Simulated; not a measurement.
## BRb (charge +1): harmonic frequencies at the relaxed geometry, step by step

Computed with the Python package of the program (0.2.0).

Interactive session:
```pycon
>>> import itertools
>>> import warnings
>>> import dft as az
>>> from ase.data import atomic_numbers, covalent_radii
>>> import numpy as np
>>> warnings.simplefilter("ignore", az.DeckWarning)
>>> geometry_ang = [
...     ("Rb", (0.0, 0.0, 0.0)),
...     ("B", (0.0, 0.0, 2.975)),
... ]
>>> geometry = az.Crystal.molecule()
>>> for symbol, xyz in geometry_ang:
...     geometry = geometry.atom(symbol, xyz)
...
>>> model = geometry.calculation()
>>> model = model.basis(gaussian="def2-TZVP")
>>> model = model.functional("pbe0")
>>> model = model.charge(1)
>>> model = model.spin("collinear", total=1)
>>> symbols = [site.symbol for site in geometry.cartesian_sites]
>>> start = np.array([site.position_ang for site in geometry.cartesian_sites], dtype=float)
>>> r = model.relax(force_tolerance=0.003).run(threads=1, backend="cpu").report
>>> end = np.array(r["positions_ang"])
>>> # pairs closer than 1.2 times the sum of covalent radii, before or after
>>> radius = [covalent_radii[atomic_numbers[s]] for s in symbols]
>>> span = lambda where, i, j: np.linalg.norm(where[i] - where[j])
>>> bonded = [(i, j) for i, j in itertools.combinations(range(len(symbols)), 2) if min(span(start, i, j), span(end, i, j)) < 1.2 * (radius[i] + radius[j])]
>>> print("pair        before    after (A)")
pair        before    after (A)
>>> for i, j in bonded:
...     print(f"{symbols[i]}{i}-{symbols[j]}{j}".ljust(10), f"{span(start, i, j):8.4f} {span(end, i, j):8.4f}")
...
Rb0-B1       2.9750   3.5573
>>> # same settings at the minimum
>>> minimum = az.Crystal.molecule()
>>> for symbol, place in zip(symbols, end):
...     minimum = minimum.atom(symbol, place.tolist())
...
>>> vibrating = (
...     minimum.calculation()
...     .basis(gaussian="def2-TZVP")
...     .functional("pbe0")
...     .charge(1)
...     .spin("collinear", total=1)
...     .phonons(temperatures=(298.15, 498.15, 100))
... )
>>> vib = vibrating.run(threads=1, backend="cpu").report["vibrations"]
>>> sums = vib["harmonic_sums"]
>>> modes = [m["omega_inv_cm"] for m in sums["modes_at_gamma"] if m["rigid_motion"] == "no"]
>>> print("frequencies (1/cm):", " ".join(f"{w:.0f}" for w in modes))
frequencies (1/cm): 125
>>> print("imaginary modes:", sum(w < 0 for w in modes), " zero-point energy:", round(sums["zero_point_energy_ev"], 4), "eV")
imaginary modes: 0  zero-point energy: 0.0077 eV
>>> print("T (K)   F_vib (eV)   S_vib (meV/K)   C_vib (meV/K)")
T (K)   F_vib (eV)   S_vib (meV/K)   C_vib (meV/K)
>>> for row in zip(sums["temperatures_k"], sums["vibrational_free_energy_ev"], vib["entropy_ev_per_k"], vib["heat_capacity_ev_per_k"]):
...     print(f"{row[0]:6.1f} {row[1]:11.4f} {1000 * row[2]:13.4f} {1000 * row[3]:15.4f}")
...
 298.1     -0.0127        0.1313          0.0836
 398.1     -0.0271        0.1557          0.0847
 498.1     -0.0437        0.1748          0.0853
```

What to keep in mind:
- The frequencies are harmonic and unscaled, in a modest basis.
- def2 sets replace the cores of elements past krypton by effective core potentials.
- The run takes the species as open-shell (spin multiplicity 2), which needn't be its ground state.
- The spin state was assumed, and another may lie lower.
- It ran for 35 s on 1 thread of Arm Neoverse V2, with other jobs on the host, peak memory 0.23 GiB.
